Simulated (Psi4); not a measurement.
# HF/def2-SVP run of Si2H2OF2 (SMILES F[Si]1(F)O[SiH2]1)

Aim: the vertical singlet–triplet gap of Si2H2OF2 at HF/def2-SVP, from 2 runs. 

Program for the calculation: Psi4 1.11.

2 further runs of the same task are left out: 2 set aside as unsound or not needed. Runs told in other sessions of the task aren't counted.

## Step 1: The molecule

Si2H2OF2: 7 atoms, total charge 0, spin state singlet. SMILES: `F[Si]1(F)O[SiH2]1`. The coordinates come from a PBE0-D4/def2-TZVP relaxation.

Bond lengths: F1–Si2 1.578 Å, Si2–F3 1.578 Å, Si2–O4 1.648 Å, Si2–Si5 2.174 Å, O4–Si5 1.718 Å, Si5–H6 1.482 Å, Si5–H7 1.482 Å. Some angles: F1–Si2–F3 105.1°, F1–Si2–O4 114.7°, F1–Si2–Si5 127.3°, F3–Si2–O4 114.7°, F3–Si2–Si5 127.3°, O4–Si2–Si5 51.2°, Si2–O4–Si5 80.4°, Si2–Si5–O4 48.4°, Si2–Si5–H6 124.7°, Si2–Si5–H7 124.7°.

## Step 2: Energy and gradient at HF/def2-SVP

File input.json:

```json
{
  "schema_name": "qcschema_input",
  "schema_version": 1,
  "molecule": {
    "schema_name": "qcschema_molecule",
    "schema_version": 2,
    "symbols": ["F", "Si", "F", "O", "Si", "H", "H"],
    "geometry": [0.80162182, -3.04642749, 3.20081811, 0.07162062, -1.938859, 0.52931229, -0.36698481, -4.32369337, -1.20772397, 2.08531278, 0.14720967, -0.60868078, -0.57598852, 2.00046408, -0.43992824, -0.3822916, 4.13623254, 1.36060281, -1.51707213, 2.8965722, -2.92057173],
    "molecular_charge": 0,
    "molecular_multiplicity": 1,
    "fix_symmetry": "c1"
  },
  "driver": "gradient",
  "model": {
    "method": "hf",
    "basis": "def2-SVP"
  },
  "keywords": {
    "puream": true,
    "e_convergence": 1e-09,
    "d_convergence": 1e-08,
    "scf_type": "pk",
    "scf_properties": ["MULLIKEN_CHARGES", "WIBERG_LOWDIN_INDICES", "MAYER_INDICES"]
  }
}
```

Started as:

```bash
psi4 --qcschema input.json -n 1 --memory 2200MB
```

stdout:

```text
[...]
  Running in c1 symmetry.
[...]
  Nuclear repulsion =  309.676526495094549
[...]
  Multiplicity = 1
[...]
  Nalpha       = 28
  Nbeta        = 28
[...]
    Number of basis functions: 88
[...]
   @RHF iter   1:  -852.36430031078612   -7.02197e-01   6.34711e-03 ADIIS/DIIS
[...]
   @RHF iter  11:  -852.49667475192109   -8.64020e-12   5.82111e-09 DIIS
[...]
  @RHF Final Energy:  -852.49667475192109
   => Energetics <=
    Nuclear Repulsion Energy =            309.6765264950945493
    One-Electron Energy =               -1801.4585161471909487
    Two-Electron Energy =                 639.2853149001753081
    Total Energy =                       -852.4966747519210912
[...]
 Multipole Moments:
 ------------------------------------------------------------------------------------
     Multipole            Electronic (a.u.)      Nuclear  (a.u.)        Total (a.u.)
 ------------------------------------------------------------------------------------
 L = 1.  Multiply by 2.5417464519 to convert [e a0] to [Debye]
 Dipole X            :          0.3470434           -1.1641693           -0.8171260
 Dipole Y            :         -6.3387002            7.1914608            0.8527606
 Dipole Z            :          1.7440505           -1.7743852           -0.0303347
 Magnitude           :                                                    1.1814464
[...]
  Mulliken Charges: (a.u.)
   Center  Symbol    Alpha    Beta     Spin     Total
       1     F     4.71896  4.71896  0.00000 -0.43792
       2    SI     6.38607  6.38607  0.00000  1.22786
       3     F     4.71897  4.71897  0.00000 -0.43794
       4     O     4.35315  4.35315  0.00000 -0.70629
       5    SI     6.71100  6.71100  0.00000  0.57801
       6     H     0.55593  0.55593  0.00000 -0.11185
       7     H     0.55592  0.55592  0.00000 -0.11185
   Total alpha = 28.00000, Total beta = 28.00000, Total charge =  0.00000
  Mayer Bond Indices:
[...]
  -Total Gradient:
     Atom            X                  Y                   Z
    ------   -----------------  -----------------  -----------------
       1       -0.000263564582     0.003143620105    -0.006590418542
       2       -0.005557700536    -0.006760879658     0.003461386526
       3        0.002370618875     0.005991916260     0.003351706476
       4        0.004061302174     0.001224367129    -0.001430006748
       5       -0.001681224925    -0.009265054506     0.003172627718
       6        0.001338949541     0.003695322481     0.002042505500
       7       -0.000268380548     0.001970708201    -0.004007800930
[...]
```

The result, in JSON:

```text
{
 "driver": "gradient",
 "model": {
  "method": "hf",
  "basis": "def2-SVP"
 },
 "success": true,
 "return_result": [-0.00026356458225566815, 0.003143620104871764, -0.006590418541764176, -0.005557700535906679, -0.0067608796581375, 0.003461386525981963, 0.0023706188752468244, 0.005991916259824648, 0.0033517064755616832, 0.00406130217370021, 0.0012243671293982183, -0.001430006747699053, -0.0016812249247832034, -0.009265054506013531, 0.003172627717579396, 0.0013389495407445159, 0.0036953224810161722, 0.0020425054997451897, -0.00026838054755350116, 0.0019707082005741006, -0.004007800930400984],
 "properties": {
  "calcinfo_nbasis": 88,
  "calcinfo_nmo": 88,
  "calcinfo_nalpha": 28,
  "calcinfo_nbeta": 28,
  "calcinfo_natom": 7,
  "nuclear_repulsion_energy": 309.67652649509455,
  "return_energy": -852.4966747519211,
  "return_gradient": [-0.00026356458225566815, 0.003143620104871764, -0.006590418541764176, -0.005557700535906679, -0.0067608796581375, 0.003461386525981963, 0.0023706188752468244, 0.005991916259824648, 0.0033517064755616832, 0.00406130217370021, 0.0012243671293982183, -0.001430006747699053, -0.0016812249247832034, -0.009265054506013531, 0.003172627717579396, 0.0013389495407445159, 0.0036953224810161722, 0.0020425054997451897, -0.00026838054755350116, 0.0019707082005741006, -0.004007800930400984],
  "scf_one_electron_energy": -1801.458516147191,
  "scf_two_electron_energy": 639.2853149001753,
  "scf_dipole_moment": [-0.8171259535909028, 0.8527605675793009, -0.030334700775619394],
  "scf_total_energy": -852.4966747519211,
  "scf_total_gradient": [-0.00026356458225566815, 0.003143620104871764, -0.006590418541764176, -0.005557700535906679, -0.0067608796581375, 0.003461386525981963, 0.0023706188752468244, 0.005991916259824648, 0.0033517064755616832, 0.00406130217370021, 0.0012243671293982183, -0.001430006747699053, -0.0016812249247832034, -0.009265054506013531, 0.003172627717579396, 0.0013389495407445159, 0.0036953224810161722, 0.0020425054997451897, -0.00026838054755350116, 0.0019707082005741006, -0.004007800930400984],
  "scf_iterations": 11
 }
}
```

Wall time 4.8 s (1 thread of Intel Xeon Platinum 8488C (Sapphire Rapids), shared host); peak memory 0.3 GiB.

## Step 3: The triplet

File f2h2osi2.json:

```json
{
 "schema_name": "qcschema_input",
 "schema_version": 1,
 "molecule": {
  "schema_name": "qcschema_molecule",
  "schema_version": 2,
  "symbols": ["F", "Si", "F", "O", "Si", "H", "H"],
  "geometry": [0.80162182, -3.04642749, 3.20081811, 0.07162062, -1.938859, 0.52931229, -0.36698481, -4.32369337, -1.20772397, 2.08531278, 0.14720967, -0.60868078, -0.57598852, 2.00046408, -0.43992824, -0.3822916, 4.13623254, 1.36060281, -1.51707213, 2.8965722, -2.92057173],
  "molecular_charge": 0,
  "molecular_multiplicity": 3,
  "fix_symmetry": "c1",
  "fix_com": true,
  "fix_orientation": true
 },
 "driver": "gradient",
 "model": {
  "method": "scf",
  "basis": "def2-SVP"
 },
 "keywords": {
  "reference": "uhf",
  "puream": true,
  "e_convergence": 1e-09,
  "d_convergence": 1e-08,
  "scf_type": "pk",
  "maxiter": 100,
  "scf_properties": ["LOWDIN_CHARGES", "WIBERG_LOWDIN_INDICES", "MAYER_INDICES"]
 }
}
```

Started as:

```bash
psi4 --qcschema f2h2osi2.json -n 1 --memory 2200MB
```

stdout, shortened:

```text
[...]
  Running in c1 symmetry.
[...]
  Nuclear repulsion =  309.676526495094549
[...]
  Multiplicity = 3
[...]
  Nalpha       = 29
  Nbeta        = 27
[...]
    Number of basis functions: 88
[...]
   @UHF iter   1:  -852.18652076412604   -5.24418e-01   6.18528e-03 ADIIS/DIIS
[...]
   @UHF iter  18:  -852.34894581279229   -4.32010e-12   4.90013e-09 DIIS
[...]
   @S^2 Observed:                2.016111365E+00
[...]
  @UHF Final Energy:  -852.34894581279229
   => Energetics <=
    Nuclear Repulsion Energy =            309.6765264950945493
    One-Electron Energy =               -1800.5454159234166127
    Two-Electron Energy =                 638.5199436155297690
    Total Energy =                       -852.3489458127922944
  UHF NO Occupations:
  HONO-2 :   27  A 1.9945580
  HONO-1 :   28  A 1.0000000
  HONO-0 :   29  A 1.0000000
  LUNO+0 :   30  A 0.0054420
  LUNO+1 :   31  A 0.0017126
[...]
 Multipole Moments:
 ------------------------------------------------------------------------------------
     Multipole            Electronic (a.u.)      Nuclear  (a.u.)        Total (a.u.)
 ------------------------------------------------------------------------------------
 L = 1.  Multiply by 2.5417464519 to convert [e a0] to [Debye]
 Dipole X            :        -11.9569562           11.6337210           -0.3232352
 Dipole Y            :         57.7701505          -57.2581345            0.5120159
 Dipole Z            :        -12.8223358           12.7598088           -0.0625270
 Magnitude           :                                                    0.6087290
[...]
  -Total Gradient:
     Atom            X                  Y                   Z
    ------   -----------------  -----------------  -----------------
       1       -0.016128153061     0.002474086195    -0.014166732004
       2       -0.024124841538     0.124408782482    -0.029601582818
       3       -0.007997954905     0.011344468682     0.016526224259
       4        0.050651228609     0.003758253822    -0.014513747797
       5        0.024003367460    -0.150591957703     0.037290775772
       6       -0.013777554819     0.003659892670     0.000057975249
       7       -0.012626091743     0.004946473849     0.004407087342
[...]
```

The result, in JSON:

```text
{
 "driver": "gradient",
 "model": {
  "method": "scf",
  "basis": "def2-SVP"
 },
 "success": true,
 "return_result": [-0.016128153060997713, 0.0024740861949756887, -0.014166732003864535, -0.024124841538491704, 0.12440878248220699, -0.029601582817880702, -0.007997954904843549, 0.011344468682273012, 0.016526224258920197, 0.05065122860867133, 0.0037582538215528566, -0.01451374779732817, 0.024003367459638478, -0.15059195770342837, 0.03729077577171609, -0.01377755481887842, 0.003659892669683168, 5.79752485831142e-05, -0.012626091743224904, 0.00494647384851965, 0.004407087341858962],
 "properties": {
  "calcinfo_nbasis": 88,
  "calcinfo_nmo": 88,
  "calcinfo_nalpha": 29,
  "calcinfo_nbeta": 27,
  "calcinfo_natom": 7,
  "nuclear_repulsion_energy": 309.67652649509455,
  "return_energy": -852.3489458127923,
  "return_gradient": [-0.016128153060997713, 0.0024740861949756887, -0.014166732003864535, -0.024124841538491704, 0.12440878248220699, -0.029601582817880702, -0.007997954904843549, 0.011344468682273012, 0.016526224258920197, 0.05065122860867133, 0.0037582538215528566, -0.01451374779732817, 0.024003367459638478, -0.15059195770342837, 0.03729077577171609, -0.01377755481887842, 0.003659892669683168, 5.79752485831142e-05, -0.012626091743224904, 0.00494647384851965, 0.004407087341858962],
  "scf_one_electron_energy": -1800.5454159234166,
  "scf_two_electron_energy": 638.5199436155298,
  "scf_dipole_moment": [-0.32323521753221485, 0.5120159492674929, -0.06252701563797913],
  "scf_total_energy": -852.3489458127923,
  "scf_total_gradient": [-0.016128153060997713, 0.0024740861949756887, -0.014166732003864535, -0.024124841538491704, 0.12440878248220699, -0.029601582817880702, -0.007997954904843549, 0.011344468682273012, 0.016526224258920197, 0.05065122860867133, 0.0037582538215528566, -0.01451374779732817, 0.024003367459638478, -0.15059195770342837, 0.03729077577171609, -0.01377755481887842, 0.003659892669683168, 5.79752485831142e-05, -0.012626091743224904, 0.00494647384851965, 0.004407087341858962],
  "scf_iterations": 18
 }
}
```

Wall time 5.7 s (1 thread of Intel Xeon Platinum 8488C (Sapphire Rapids), shared host); peak memory 0.3 GiB.

## Step 4: Summary of results

At HF/def2-SVP:

| quantity | value |
| --- | --- |
| singlet: total energy | -852.49667 Eh |
| singlet: dipole moment | 3.00 D |
| singlet: HOMO energy | -10.57 eV |
| singlet: LUMO energy | 2.12 eV |
| singlet: HOMO–LUMO gap | 12.69 eV |
| singlet: largest force on an atom | 0.511 eV/Å |
| triplet: total energy | -852.34895 Eh |
| triplet: dipole moment | 1.55 D |
| triplet: HOMO energy (highest over α and β) | -6.23 eV |
| triplet: LUMO energy (lowest over α and β) | -1.24 eV |
| triplet: ⟨S²⟩ | 2.016 |
| triplet: largest force on an atom | 8.073 eV/Å |
| vertical energy of the triplet above the singlet | 4.020 eV |

At this shape the triplet lies 4.02 eV (388 kJ/mol) above the singlet. The largest force (singlet) is 0.51 eV/Å: the shape isn't a stationary point for this species at this level.
